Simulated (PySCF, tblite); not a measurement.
# C₃H₉Si+: Lewis adducts, part 3 of 4

tblite 0.8.0 and PySCF 2.14.0. Atoms count from 0. The steps go on from the part before.

## Step 21: Harmonic vibrations (C3H9FSi): PBE0-D3(BJ)/def2-SVP

Job settings and geometry (Å):

```
{"job": {"xc": "PBE0", "basis": "def2-SVP", "d3": "d3bj", "grid": 2, "kind": "hessian"}, "charge": 0, "multiplicity": 1}
C     -1.137870     1.370743    -0.137963
Si     0.095895     0.007177    -0.460027
C      1.709209     0.310346     0.427881
C     -0.607915    -1.674513    -0.058235
H     -0.732892     2.350169    -0.436562
H     -1.394144     1.422075     0.932417
H     -2.069033     1.201995    -0.700745
H      2.140860     1.282820     0.144471
H      2.445956    -0.471966     0.187741
H      1.560219     0.311528     1.519576
H      0.106929    -2.472148    -0.313243
H     -1.537498    -1.859039    -0.618747
H     -0.838045    -1.756903     1.016134
F      0.418034     0.021215    -2.069406
```

What it wrote:

```text
coarse grid: 11552 points
cycle   1  E = -508.4013300093  dE =  7.783e-02  |g| = 6.625e-01  |ddm| = 3.446e+00
cycle   2  E = -508.3575786901  dE =  4.375e-02  |g| = 8.539e-01  |ddm| = 1.579e+00
cycle   3  E = -508.4922596721  dE = -1.347e-01  |g| = 9.489e-02  |ddm| = 9.455e-01
cycle   4  E = -508.4940680530  dE = -1.808e-03  |g| = 1.701e-02  |ddm| = 9.560e-02
cycle   5  E = -508.4941359518  dE = -6.790e-05  |g| = 1.517e-03  |ddm| = 1.852e-02
cycle   6  E = -508.4941364148  dE = -4.630e-07  |g| = 3.403e-04  |ddm| = 2.064e-03
final grid: 105504 points
cycle   7  E = -508.5581199310  dE = -1.684e-05  |g| = 6.980e-03  |ddm| = 1.913e-02
cycle   8  E = -508.5581170273  dE =  2.904e-06  |g| = 7.792e-03  |ddm| = 1.315e-02
cycle   9  E = -508.5581327088  dE = -1.568e-05  |g| = 6.381e-04  |ddm| = 7.059e-03
cycle  10  E = -508.5581327754  dE = -6.655e-08  |g| = 4.618e-05  |ddm| = 6.259e-04
cycle  11  E = -508.5581327757  dE = -3.693e-10  |g| = 1.197e-05  |ddm| = 5.798e-05
cycle  12  E = -508.5581327758  dE = -4.127e-11  |g| = 1.341e-06  |ddm| = 1.696e-05
converged SCF energy = -508.5581327758

mode    cm-1
  1     134.7
  2     156.6
  3     157.6
  4     190.7
  5     190.9
  6     230.0
  7     270.9
  8     271.2
  9     616.3
 10     667.7
 11     692.6
 12     692.6
 13     765.2
 14     765.4
 15     787.7
 16     865.1
 17     865.2
 18     927.2
 19    1266.7
 20    1266.8
 21    1272.5
 22    1416.6
 23    1423.2
 24    1423.3
 25    1430.6
 26    1430.8
 27    1441.8
 28    3056.1
 29    3056.2
 30    3057.8
 31    3158.7
 32    3158.8
 33    3160.8
 34    3165.6
 35    3166.1
 36    3166.3
ZPE 297.669  H(298)-E 322.110  G(298)-E 217.194 kJ/mol  S 351.89 J/(mol K)
```

Run time: 4.5 min. Hardware: 1 thread of Arm Neoverse V2, shared host; peak memory 1.7 GiB.

Zero-point energy 297.67 kJ/mol (xTB gave 296.43).

## Step 22: Single point (C3H9FSi): wB97X-D3(BJ)/ma-def2-TZVP

Geometry: PBE0-D3(BJ)/def2-SVP.

The job, as its differences from that of step 21:

```diff
@@ -1,2 +1,2 @@
-{"job": {"xc": "PBE0", "basis": "def2-SVP", "d3": "d3bj", "grid": 2, "kind": "hessian"}, "charge": 0, "multiplicity": 1}
+{"job": {"kind": "sp", "xc": "wB97X", "basis": "ma-def2-TZVP", "d3": "d3bj", "grid": 2}, "charge": 0, "multiplicity": 1}
 C     -1.137870     1.370743    -0.137963
```

What it wrote:

```text
coarse grid: 11552 points
cycle   1  E = -509.3330266334  dE =  2.026e-01  |g| = 5.974e-01  |ddm| = 2.446e+00
cycle   2  E = -509.3399274572  dE = -6.901e-03  |g| = 6.611e-01  |ddm| = 6.044e-01
cycle   3  E = -509.3989584094  dE = -5.903e-02  |g| = 5.207e-02  |ddm| = 2.563e-01
cycle   4  E = -509.3995182591  dE = -5.598e-04  |g| = 2.264e-02  |ddm| = 5.038e-02
cycle   5  E = -509.3996405504  dE = -1.223e-04  |g| = 3.219e-03  |ddm| = 1.879e-02
cycle   6  E = -509.3996432928  dE = -2.742e-06  |g| = 6.290e-04  |ddm| = 4.010e-03
final grid: 105504 points
cycle   7  E = -509.3918273692  dE = -4.464e-05  |g| = 7.075e-03  |ddm| = 3.238e-02
cycle   8  E = -509.3918274030  dE = -3.379e-08  |g| = 7.316e-03  |ddm| = 5.983e-03
cycle   9  E = -509.3918342723  dE = -6.869e-06  |g| = 5.122e-04  |ddm| = 2.664e-03
cycle  10  E = -509.3918343182  dE = -4.585e-08  |g| = 1.694e-04  |ddm| = 4.203e-04
cycle  11  E = -509.3918343261  dE = -7.920e-09  |g| = 2.686e-05  |ddm| = 1.792e-04
converged SCF energy = -509.3918343261
```

Wall time 11 s (1 thread of Arm Neoverse V2, shared host); peak memory 1 GiB.

## Step 23: Geometry optimisation with GFN2-xTB

This step treats C3H10OSi, `C[Si](C)(C)O`.

Job settings and geometry (Å):

```
{"job": {"kind": "relax", "xc": "GFN2-xTB", "basis": "xTB"}, "charge": 0, "multiplicity": 1}
C     -1.440200     1.087400     0.007800
Si    -0.016500    -0.011400     0.034000
C      1.671300     0.697000     0.316600
C     -0.207500    -1.816000    -0.112700
H     -1.231600     2.014000    -0.532400
H     -1.688700     1.404700     1.043600
H     -2.356000     0.621000    -0.410800
H      1.981100     1.196100    -0.627000
H      2.419600    -0.052800     0.581800
H      1.615600     1.501400     1.077600
H      0.677900    -2.310700    -0.539500
H     -1.118500    -2.119900    -0.650200
H     -0.320900    -2.234400     0.950800
O      0.076800    -0.215300     1.895000
H      0.101600    -0.298500     2.879000
```

What it wrote:

```text
step      E/eV     max force
  0    -469.56149    6.147
  1    -470.37779    4.768
  2    -470.88058    2.035
  3    -470.98620    1.175
  4    -471.06231    0.675
  5    -471.14571    0.725
  6    -471.22688    1.095
  7    -471.33609    0.939
  8    -471.39639    0.657
  9    -471.44164    0.581
 10    -471.49904    0.656
 11    -471.57618    1.012
 12    -471.64700    0.958
 13    -471.71427    0.575
 14    -471.76183    0.558
 15    -471.79183    0.621
 16    -471.80734    1.310
 17    -471.82775    0.306
 18    -471.83543    0.247
 19    -471.84677    0.303
 20    -471.85328    0.317
 21    -471.86337    0.301
 22    -471.87110    0.265
 23    -471.87841    0.247
 24    -471.88474    0.213
 25    -471.89080    0.222
 26    -471.89553    0.197
 27    -471.89853    0.115
 28    -471.90042    0.124
 29    -471.90188    0.121
 30    -471.90298    0.120
 31    -471.90376    0.084
 32    -471.90432    0.073
 33    -471.90485    0.098
 34    -471.90563    0.149
 35    -471.90691    0.201
 36    -471.90875    0.226
 37    -471.91088    0.181
 38    -471.91281    0.106
 39    -471.91398    0.081
 40    -471.91478    0.151
 41    -471.91523    0.133
 42    -471.91643    0.097
 43    -471.91745    0.105
 44    -471.91824    0.070
 45    -471.91879    0.064
 46    -471.91947    0.101
 47    -471.92000    0.104
 48    -471.92045    0.084
 49    -471.92103    0.064
 50    -471.92205    0.077
 51    -471.92388    0.083
 52    -471.92603    0.119
 53    -471.92242    0.548
 54    -471.92697    0.123
 55    -471.92716    0.086
 56    -471.92743    0.025
 57    -471.92757    0.024
 58    -471.92793    0.047
 59    -471.92802    0.038
 60    -471.92812    0.022
 61    -471.92820    0.017
 62    -471.92834    0.023
 63    -471.92854    0.033
 64    -471.92884    0.042
 65    -471.92915    0.055
 66    -471.92943    0.082
 67    -471.92992    0.072
 68    -471.93014    0.031
 69    -471.93022    0.029
 70    -471.93031    0.036
 71    -471.93042    0.042
 72    -471.93059    0.039
 73    -471.93077    0.033
 74    -471.93093    0.033
 75    -471.93108    0.035
 76    -471.93125    0.035
 77    -471.93141    0.031
 78    -471.93151    0.019
 79    -471.93156    0.021
 80    -471.93163    0.023
 81    -471.93174    0.033
 82    -471.93189    0.041
 83    -471.93204    0.032
 84    -471.93215    0.028
 85    -471.93224    0.028
 86    -471.93237    0.033
 87    -471.93261    0.057
 88    -471.93313    0.081
 89    -471.93400    0.101
 90    -471.93468    0.161
 91    -471.93405    0.275
 92    -471.93718    0.085
 93    -471.93893    0.133
 94    -471.94157    0.140
 95    -471.94243    0.075
 96    -471.94293    0.064
 97    -471.94318    0.038
 98    -471.94364    0.048
 99    -471.94440    0.091
100    -471.94493    0.115
101    -471.94565    0.099
102    -471.94623    0.067
103    -471.94655    0.065
104    -471.94691    0.057
105    -471.94726    0.057
106    -471.94755    0.034
107    -471.94773    0.072
108    -471.94801    0.035
109    -471.94823    0.052
110    -471.94854    0.070
111    -471.94884    0.057
112    -471.94910    0.053
113    -471.94922    0.089
114    -471.94964    0.041
115    -471.94982    0.041
116    -471.95006    0.045
117    -471.95025    0.029
118    -471.95039    0.031
119    -471.95079    0.042
120    -471.95114    0.043
121    -471.95183    0.071
122    -471.95296    0.084
123    -471.95433    0.144
124    -471.92900    0.596
125    -471.95549    0.051
126    -471.95584    0.060
127    -471.95667    0.061
128    -471.95700    0.051
129    -471.95766    0.049
130    -471.95800    0.047
131    -471.95842    0.058
132    -471.95904    0.083
133    -471.95966    0.094
134    -471.96091    0.193
135    -471.96165    0.154
136    -471.96278    0.082
137    -471.96332    0.055
138    -471.96396    0.051
139    -471.96480    0.059
140    -471.96556    0.076
141    -471.96638    0.075
142    -471.96719    0.093
143    -471.96797    0.078
144    -471.96935    0.085
145    -471.97151    0.070
146    -471.97214    0.047
147    -471.97244    0.045
148    -471.97271    0.036
149    -471.97288    0.026
150    -471.97299    0.025
151    -471.97310    0.030
152    -471.97323    0.035
153    -471.97341    0.049
154    -471.97360    0.041
155    -471.97375    0.033
156    -471.97383    0.027
157    -471.97388    0.020
158    -471.97395    0.019
159    -471.97405    0.024
160    -471.97420    0.029
161    -471.97437    0.038
162    -471.97459    0.034
163    -471.97480    0.036
164    -471.97500    0.035
165    -471.97506    0.032
166    -471.97517    0.018
167    -471.97524    0.017
168    -471.97527    0.014
169    -471.97530    0.010
170    -471.97531    0.009
```

Hardware: 1 thread of Arm Neoverse V2, shared host.

The steps of the relaxation: (not every step is listed)

| step | energy from step 0 (eV) | largest force (eV/Å) |
| --- | --- | --- |
| 0 | 0.0000 | 6.1467 |
| 1 | -0.8163 | 4.7685 |
| 2 | -1.3191 | 2.0350 |
| 3 | -1.4247 | 1.1748 |
| 4 | -1.5008 | 0.6747 |
| 5 | -1.5842 | 0.7248 |
| 6 | -1.6654 | 1.0947 |
| 7 | -1.7746 | 0.9391 |
| 8 | -1.8349 | 0.6571 |
| 23 | -2.3169 | 0.2470 |
| 38 | -2.3513 | 0.1063 |
| 53 | -2.3609 | 0.5482 |
| 68 | -2.3687 | 0.0313 |
| 83 | -2.3705 | 0.0317 |
| 98 | -2.3822 | 0.0479 |
| 113 | -2.3877 | 0.0893 |
| 128 | -2.3955 | 0.0512 |
| 143 | -2.4065 | 0.0780 |
| 158 | -2.4125 | 0.0186 |
| 165 | -2.4136 | 0.0324 |
| 166 | -2.4137 | 0.0179 |
| 167 | -2.4137 | 0.0166 |
| 168 | -2.4138 | 0.0145 |
| 169 | -2.4138 | 0.0103 |
| 170 | -2.4138 | 0.0086 |

Close pairs (by a distance rule), those that changed most:

| bond | before (Å) | after (Å) | change (Å) |
| --- | --- | --- | --- |
| Si1–O13 | 1.874 | 1.640 | -0.235 |
| C0–Si1 | 1.799 | 1.898 | +0.099 |
| Si1–C3 | 1.821 | 1.907 | +0.087 |
| C3–H12 | 1.148 | 1.086 | -0.063 |
| Si1–C2 | 1.852 | 1.908 | +0.056 |
| O13–H14 | 0.988 | 0.953 | -0.035 |
| C2–H7 | 1.112 | 1.085 | -0.027 |
| C0–H5 | 1.111 | 1.085 | -0.026 |

The next job starts from the end point, and lists it.

## Step 24: Vibrational analysis with GFN2-xTB

Job settings and geometry (Å):

```
{"job": {"kind": "ir", "xc": "GFN2-xTB", "basis": "xTB"}, "charge": 0, "multiplicity": 1}
C     -1.501026     1.050306     0.140904
Si    -0.049023    -0.042030     0.688581
C      1.628753     0.767422     0.277338
C     -0.122421    -1.763056    -0.130434
H     -1.548842     1.130564    -0.940247
H     -1.410499     2.053440     0.544829
H     -2.444947     0.641993     0.486706
H      1.695664     1.039225    -0.770745
H      2.459990     0.101188     0.491842
H      1.778123     1.672819     0.858339
H      0.715316    -2.386534     0.170471
H     -0.099729    -1.693049    -1.212536
H     -1.033055    -2.287173     0.143748
O     -0.254557    -0.162118     2.310893
H      0.350218    -0.660283     2.853838
```

What it wrote:

```text
mode    cm-1     km/mol
  1      81.9      0.34
  2      95.8      0.76
  3     103.7      0.01
  4     158.1      5.50
  5     168.1      0.65
  6     205.6      3.75
  7     218.7     43.89
  8     241.2     15.25
  9     252.5     92.08
 10     628.0      0.67
 11     732.2     18.34
 12     741.1     32.65
 13     768.5    107.41
 14     780.9      0.23
 15     794.1      4.92
 16     804.9     12.92
 17     811.7      4.84
 18     860.5    245.52
 19     877.1    341.81
 20     912.5    332.76
 21    1376.4     16.28
 22    1381.2     18.17
 23    1383.8     10.18
 24    1485.0      0.01
 25    1487.7      0.24
 26    1491.7      0.19
 27    1494.9      0.03
 28    1497.3      0.77
 29    1498.1      0.23
 30    3029.8      4.25
 31    3033.6     71.98
 32    3040.9     20.37
 33    3043.6     14.98
 34    3049.6     29.81
 35    3050.8     44.57
 36    3053.3     19.01
 37    3057.6     13.22
 38    3060.8     65.39
 39    3670.1      8.27
ZPE 325.524  H(298)-E 352.565  G(298)-E 239.205 kJ/mol  S 380.21 J/(mol K)
```

The strongest bands and the atoms that carry them (share of the mass-weighted mode):

| cm⁻¹ | km/mol | atoms |
| --- | --- | --- |
| 252 | 92.1 | O13 42 %, H14 15 %, Si1 15 % |
| 768 | 107.4 | H14 41 %, H4 14 %, O13 10 % |
| 860 | 245.5 | Si1 21 %, H5 19 %, H6 16 % |
| 877 | 341.8 | Si1 27 %, H8 12 %, H10 12 %, H14 11 % |
| 912 | 332.8 | Si1 38 %, O13 20 % |
| 3034 | 72.0 | H8 59 %, H10 31 % |
| 3051 | 44.6 | H5 56 %, H6 12 %, H4 11 % |
| 3061 | 65.4 | H11 68 %, H7 20 % |

## Step 25: Geometry optimisation at PBE0-D3(BJ)/def2-SVP

This step treats C3H10OSi, `C[Si](C)(C)O`.

The job, as its differences from that of step 24:

```diff
@@ -1,2 +1,2 @@
-{"job": {"kind": "ir", "xc": "GFN2-xTB", "basis": "xTB"}, "charge": 0, "multiplicity": 1}
+{"job": {"xc": "PBE0", "basis": "def2-SVP", "d3": "d3bj", "grid": 1, "kind": "geom"}, "charge": 0, "multiplicity": 1}
 C     -1.501026     1.050306     0.140904
```

What it wrote:

```text
step   0  E = -484.55178295  max force = 0.027689
step   1  E = -484.55523888  max force = 0.002493
step   2  E = -484.55536885  max force = 0.002174
step   3  E = -484.55543115  max force = 0.000375
step   4  E = -484.55545670  max force = 0.000387
step   5  E = -484.55547720  max force = 0.000530
step   6  E = -484.55548774  max force = 0.000334
optimisation converged
```

Run time: 33 s. Hardware: 1 thread of Arm Neoverse V2, shared host.

Relaxation path:

| step | energy from step 0 (eV) | largest force component (eV/Å) |
| --- | --- | --- |
| 0 | 0.0000 | 1.4238 |
| 1 | -0.0940 | 0.1282 |
| 2 | -0.0976 | 0.1118 |
| 3 | -0.0993 | 0.0193 |
| 4 | -0.1000 | 0.0199 |
| 5 | -0.1005 | 0.0273 |
| 6 | -0.1008 | 0.0172 |

Close pairs (by a distance rule), those that changed most:

| bond | before (Å) | after (Å) | change (Å) |
| --- | --- | --- | --- |
| Si1–O13 | 1.640 | 1.680 | +0.040 |
| C0–Si1 | 1.898 | 1.867 | -0.031 |
| Si1–C3 | 1.907 | 1.878 | -0.029 |
| Si1–C2 | 1.908 | 1.879 | -0.029 |
| C3–H11 | 1.085 | 1.102 | +0.017 |
| C2–H7 | 1.085 | 1.102 | +0.017 |
| C0–H6 | 1.085 | 1.101 | +0.016 |
| C0–H4 | 1.085 | 1.101 | +0.016 |

The final coordinates are the input of the step that follows.

| at the end point | value |
| --- | --- |
| point group (found at 0.08 Å tolerance) | Cs |
| rotational constants (GHz, main isotopes) | 3.344, 3.299, 3.116 |
| dipole moment (D) | 1.37 |

## Step 26: Harmonic vibrations (C₃H₁₀OSi): PBE0-D3(BJ)/def2-SVP

Job settings and geometry (Å):

```
{"job": {"xc": "PBE0", "basis": "def2-SVP", "d3": "d3bj", "grid": 2, "kind": "hessian"}, "charge": 0, "multiplicity": 1}
C     -1.370697     1.182262     0.231516
Si    -0.045451    -0.051066     0.688880
C      1.662192     0.614026     0.274567
C     -0.315364    -1.684623    -0.197902
H     -1.379598     1.379614    -0.851857
H     -1.210684     2.138795     0.752736
H     -2.364515     0.804651     0.518211
H      1.768713     0.771549    -0.811013
H      2.459329    -0.080607     0.585856
H      1.840786     1.578568     0.775380
H      0.449871    -2.428330     0.078041
H     -0.267776    -1.552754    -1.291011
H     -1.301328    -2.108242     0.049774
O     -0.201258    -0.259618     2.348440
H      0.437678    -0.844685     2.763774
```

What it wrote:

```text
coarse grid: 12168 points
cycle   1  E = -484.3543922034  dE =  1.551e-01  |g| = 7.909e-01  |ddm| = 3.581e+00
cycle   2  E = -484.2490520538  dE =  1.053e-01  |g| = 1.081e+00  |ddm| = 2.079e+00
cycle   3  E = -484.4845185179  dE = -2.355e-01  |g| = 1.256e-01  |ddm| = 1.407e+00
cycle   4  E = -484.4879727191  dE = -3.454e-03  |g| = 2.510e-02  |ddm| = 1.362e-01
cycle   5  E = -484.4881328206  dE = -1.601e-04  |g| = 2.419e-03  |ddm| = 2.546e-02
cycle   6  E = -484.4881340122  dE = -1.192e-06  |g| = 4.130e-04  |ddm| = 3.158e-03
final grid: 110480 points
cycle   7  E = -484.5554497827  dE = -1.890e-05  |g| = 8.440e-03  |ddm| = 2.182e-02
cycle   8  E = -484.5554387000  dE =  1.108e-05  |g| = 1.111e-02  |ddm| = 1.738e-02
cycle   9  E = -484.5554668282  dE = -2.813e-05  |g| = 1.167e-03  |ddm| = 1.046e-02
cycle  10  E = -484.5554671040  dE = -2.758e-07  |g| = 5.168e-05  |ddm| = 1.165e-03
cycle  11  E = -484.5554671047  dE = -6.556e-10  |g| = 2.291e-05  |ddm| = 1.035e-04
cycle  12  E = -484.5554671049  dE = -1.592e-10  |g| = 3.043e-06  |ddm| = 3.154e-05
cycle  13  E = -484.5554671049  dE = -2.728e-12  |g| = 1.653e-06  |ddm| = 5.150e-06
converged SCF energy = -484.5554671049

mode    cm-1
  1     132.5
  2     152.4
  3     166.4
  4     167.5
  5     193.0
  6     214.5
  7     232.9
  8     272.6
  9     278.9
 10     612.6
 11     665.1
 12     682.9
 13     692.5
 14     735.5
 15     757.1
 16     791.8
 17     811.7
 18     856.3
 19     883.1
 20     932.1
 21    1261.5
 22    1263.4
 23    1269.6
 24    1418.8
 25    1424.0
 26    1424.7
 27    1431.4
 28    1433.9
 29    1442.4
 30    3049.6
 31    3050.9
 32    3058.1
 33    3148.5
 34    3150.4
 35    3158.2
 36    3158.8
 37    3163.2
 38    3165.1
 39    3939.9
ZPE 326.843  H(298)-E 352.974  G(298)-E 242.458 kJ/mol  S 370.67 J/(mol K)
```

It took 4.4 min on 1 thread of Arm Neoverse V2, shared host; peak memory 1.8 GiB.

Zero-point energy 326.84 kJ/mol (xTB gave 325.52).

## Step 27: Single point (C3H10OSi): wB97X-D3(BJ)/ma-def2-TZVP

Geometry: PBE0-D3(BJ)/def2-SVP.

The job, as its differences from that of step 26:

```diff
@@ -1,2 +1,2 @@
-{"job": {"xc": "PBE0", "basis": "def2-SVP", "d3": "d3bj", "grid": 2, "kind": "hessian"}, "charge": 0, "multiplicity": 1}
+{"job": {"kind": "sp", "xc": "wB97X", "basis": "ma-def2-TZVP", "d3": "d3bj", "grid": 2}, "charge": 0, "multiplicity": 1}
 C     -1.370697     1.182262     0.231516
```

What it wrote:

```text
coarse grid: 12168 points
cycle   1  E = -485.2639415872  dE =  2.676e-01  |g| = 7.002e-01  |ddm| = 2.551e+00
cycle   2  E = -485.2659827998  dE = -2.041e-03  |g| = 7.493e-01  |ddm| = 8.012e-01
cycle   3  E = -485.3589092697  dE = -9.293e-02  |g| = 6.109e-02  |ddm| = 4.086e-01
cycle   4  E = -485.3596779909  dE = -7.687e-04  |g| = 2.410e-02  |ddm| = 5.613e-02
cycle   5  E = -485.3598219301  dE = -1.439e-04  |g| = 3.391e-03  |ddm| = 2.055e-02
cycle   6  E = -485.3598256495  dE = -3.719e-06  |g| = 6.044e-04  |ddm| = 5.210e-03
final grid: 110480 points
cycle   7  E = -485.3510342145  dE = -4.236e-05  |g| = 3.830e-03  |ddm| = 3.347e-02
cycle   8  E = -485.3510351463  dE = -9.317e-07  |g| = 3.302e-03  |ddm| = 4.730e-03
cycle   9  E = -485.3510370746  dE = -1.928e-06  |g| = 5.175e-04  |ddm| = 1.727e-03
cycle  10  E = -485.3510371173  dE = -4.270e-08  |g| = 1.910e-04  |ddm| = 4.643e-04
cycle  11  E = -485.3510371259  dE = -8.655e-09  |g| = 2.690e-05  |ddm| = 1.868e-04
converged SCF energy = -485.3510371259
```

Run time: 13 s. Hardware: 1 thread of Arm Neoverse V2, shared host; peak memory 1 GiB.

## Step 28: Single point (HO−): wB97X-D3(BJ)/ma-def2-TZVP

Geometry: PBE0-D3(BJ)/def2-SVP.

Job settings and geometry (Å):

```
{"job": {"kind": "sp", "xc": "wB97X", "basis": "ma-def2-TZVP", "d3": "d3bj", "grid": 2}, "charge": -1, "multiplicity": 1}
O      0.492979    -0.007607    -0.003496
H     -0.487379     0.010211    -0.024819
```

What it wrote:

```text
coarse grid: 1712 points
cycle   1  E = -75.6266465976  dE = -8.924e-02  |g| = 9.835e-01  |ddm| = 7.678e-01
cycle   2  E = -75.1735191397  dE =  4.531e-01  |g| = 1.788e+00  |ddm| = 1.662e+00
cycle   3  E = -75.8387414062  dE = -6.652e-01  |g| = 5.758e-02  |ddm| = 1.111e+00
cycle   4  E = -75.8396870393  dE = -9.456e-04  |g| = 1.975e-02  |ddm| = 5.841e-02
cycle   5  E = -75.8397357666  dE = -4.873e-05  |g| = 6.933e-03  |ddm| = 1.148e-02
cycle   6  E = -75.8397434780  dE = -7.711e-06  |g| = 9.705e-04  |ddm| = 4.712e-03
final grid: 16584 points
cycle   7  E = -75.8418836898  dE = -6.661e-06  |g| = 4.689e-03  |ddm| = 5.859e-03
cycle   8  E = -75.8418799507  dE =  3.739e-06  |g| = 6.585e-03  |ddm| = 5.093e-03
cycle   9  E = -75.8418872501  dE = -7.299e-06  |g| = 1.333e-04  |ddm| = 2.959e-03
cycle  10  E = -75.8418872560  dE = -5.895e-09  |g| = 2.545e-05  |ddm| = 1.294e-04
converged SCF energy = -75.8418872560
```

It took 0.16 s on 1 thread of Arm Neoverse V2, shared host.

[end of part 3 of 4]
